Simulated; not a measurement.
# TiPd2: energies, forces and stress near the listed structure

Aim: see how energy, forces, stress and gap of TiPd2 answer to random distortions, further strains and shifts, swapped elements, distortions that keep the symmetry. Nothing is relaxed unless a step says so.

Program: an electronic-structure code. Level of theory: DFT PBE, scalar-relativistic, plane waves, PAW. These are calculated values, not measurements.

1 further run of the same task is left out (it didn't finish).

## Step 1: The starting structure

Symmetry: I4/mmm, No. 139, tetragonal system. Conventional cell: a = 3.275 Å, b = 3.275 Å, c = 8.776 Å, α = 90.00°, β = 90.00°, γ = 90.00°. Ti (site symmetry 4/mmm) has 10 Pd at 2.69 to 3.01 Å as nearest neighbours. Pd (site symmetry 4mm) is surrounded by 5 Ti at 2.69 to 3.01 Å and 5 Pd at 2.75 to 2.83 Å.

Structure file:

```cif
data_structure
_symmetry_space_group_name_H-M 'I4/mmm'
_symmetry_Int_Tables_number 139
_cell_length_a 3.2748
_cell_length_b 3.2748
_cell_length_c 8.7765
_cell_angle_alpha 90.000
_cell_angle_beta 90.000
_cell_angle_gamma 90.000
_cell_volume 94.12
loop_
_atom_site_label
_atom_site_type_symbol
_atom_site_symmetry_multiplicity
_atom_site_Wyckoff_symbol
_atom_site_fract_x
_atom_site_fract_y
_atom_site_fract_z
_atom_site_occupancy
Ti1 Ti 2 a 0.00000 0.00000 0.00000 1
Pd1 Pd 4 e 0.50000 0.50000 0.15687 1
```

The structure comes from the Materials Project (structure only).

## Step 2: One element swapped, cell strained: Pd → Nb, first probe

What differs from the listed cell: Nb takes all sites of Pd, and lengths are scaled by 1.068 as a first guess of the size; strain xx, yy, zz, yz, xz, xy = -3.5, -3.5, -3.5, +0.0, +0.0, +0.0 %.

Input file input.yaml:

```yaml
crystal:
  lattice:
    - [-1.6887692314, 1.6887692314, 4.5259080997]
    - [1.6887692314, -1.6887692314, 4.5259080997]
    - [1.6887692314, 1.6887692314, -4.5259080997]
  atoms:
    - { symbol: Ti, position: [0.0, 0.0, 0.0] }
    - { symbol: Nb, position: [0.656865, 0.656865, 0.0] }
    - { symbol: Nb, position: [0.343135, 0.343135, 0.0] }
basis:
  ecutwfc: 420
kpoints:
  mp_grid: { grid: [8, 8, 8] }
hamiltonian:
  xc: pbe
scf:
  occupations: { method: gaussian, width: 0.1 }
output:
  forces: true
  stress: true
  eigenvalues: true
```

Started as:

```console
$ dft run input.yaml --threads 1 --pin off --max-ram 1331MiB --backend cpu --events-out ev --progress --plain --runs-dir out
```

## Step 3: One element swapped, cell strained: Pd → Nb

input.yaml: that of step 2 with these lines changed.

```diff
@@ -12,3 +12,3 @@
 kpoints:
-  mp_grid: { grid: [8, 8, 8] }
+  mp_grid: { grid: [18, 18, 18] }
 hamiltonian:
```

## Step 4: Random moves and strain, cell strained

Input file input.yaml:

```yaml
crystal:
  lattice:
    - [-1.6807183019, 1.691580799, 4.5525435151]
    - [1.6937952363, -1.7064130265, 4.5629573664]
    - [1.6479703419, 1.6736650665, -4.5580779204]
  atoms:
    - { symbol: Ti, position: [0.0140791677, 0.0070405613, 0.0144222724] }
    - { symbol: Pd, position: [0.6638142721, 0.6681870636, 0.0123122173] }
    - { symbol: Pd, position: [0.3221035066, 0.3247723751, -0.0267375433] }
basis:
  ecutwfc: 420
kpoints:
  mp_grid: { grid: [12, 12, 16] }
hamiltonian:
  xc: pbe
scf:
  occupations: { method: gaussian, width: 0.1 }
output:
  forces: true
  stress: true
  eigenvalues: true
```

## Step 5: A change within the space group

Input file input.yaml:

```yaml
crystal:
  lattice:
    - [-1.5699699504, 1.5699699504, 4.3391725551]
    - [1.5699699504, -1.5699699504, 4.3391725551]
    - [1.5699699504, 1.5699699504, -4.3391725551]
  atoms:
    - { symbol: Ti, position: [0.0, 0.0, 0.0] }
    - { symbol: Pd, position: [0.6359326873, 0.6359326873, 0.0] }
    - { symbol: Pd, position: [0.3640673127, 0.3640673127, 0.0] }
basis:
  ecutwfc: 420
kpoints:
  mp_grid: { grid: [18, 18, 18] }
hamiltonian:
  xc: pbe
scf:
  occupations: { method: gaussian, width: 0.1 }
output:
  forces: true
  stress: true
  eigenvalues: true
  populations: true
```

## Step 6: A distortion that keeps the symmetry

Input file input.yaml:

```yaml
crystal:
  lattice:
    - [-1.595611603, 1.595611603, 4.3420687888]
    - [1.595611603, -1.595611603, 4.3420687888]
    - [1.595611603, 1.595611603, -4.3420687888]
  atoms:
    - { symbol: Ti, position: [0.0, 0.0, 0.0] }
    - { symbol: Pd, position: [0.6526785375, 0.6526785375, 0.0] }
    - { symbol: Pd, position: [0.3473214625, 0.3473214625, 0.0] }
basis:
  ecutwfc: 420
kpoints:
  mp_grid: { grid: [18, 18, 18] }
hamiltonian:
  xc: pbe
scf:
  occupations: { method: gaussian, width: 0.1 }
output:
  forces: true
  stress: true
  eigenvalues: true
  populations: true
```

Q: Predict the outcome of this session. Wanted: for each run, case; energy; pressure; largest force.

As calculated:

```
step                                         case  energy (meV/atom)  pressure (GPa)  largest force (eV/Å)  gap on the mesh (eV)
   3  one element swapped, cell strained: Pd → Nb                n/a             5.4                  1.56                  0.00
   4       random moves and strain, cell strained               +0.0           -12.0                  0.85                  0.00
   5              a change within the space group            +287.1*            31.7                  5.79                  0.00
   6         a distortion that keeps the symmetry             -50.3*            11.4                  0.78                  0.00
```

Energies are counted from step 4, with the smearing taken to zero; a star marks another k mesh, which can shift energies by itself, so starred rows don't rank against the others. Other atoms or functionals have another zero of energy (n/a). A gap of 0.00 means none on the mesh at this level.

What this shows: Among the distorted cells of the listed formula and level the largest force, 5.79 eV/Å, comes in step 5, shared by 2 atoms. The distorted cells of the listed formula and level show no gap on the mesh.

Cost: 5 timed runs behind this (PBE single point; inputs of 3 atoms) needed 2 to 53 s of wall time each (median 12 s), on one thread (processor not recorded). The program was a development build.
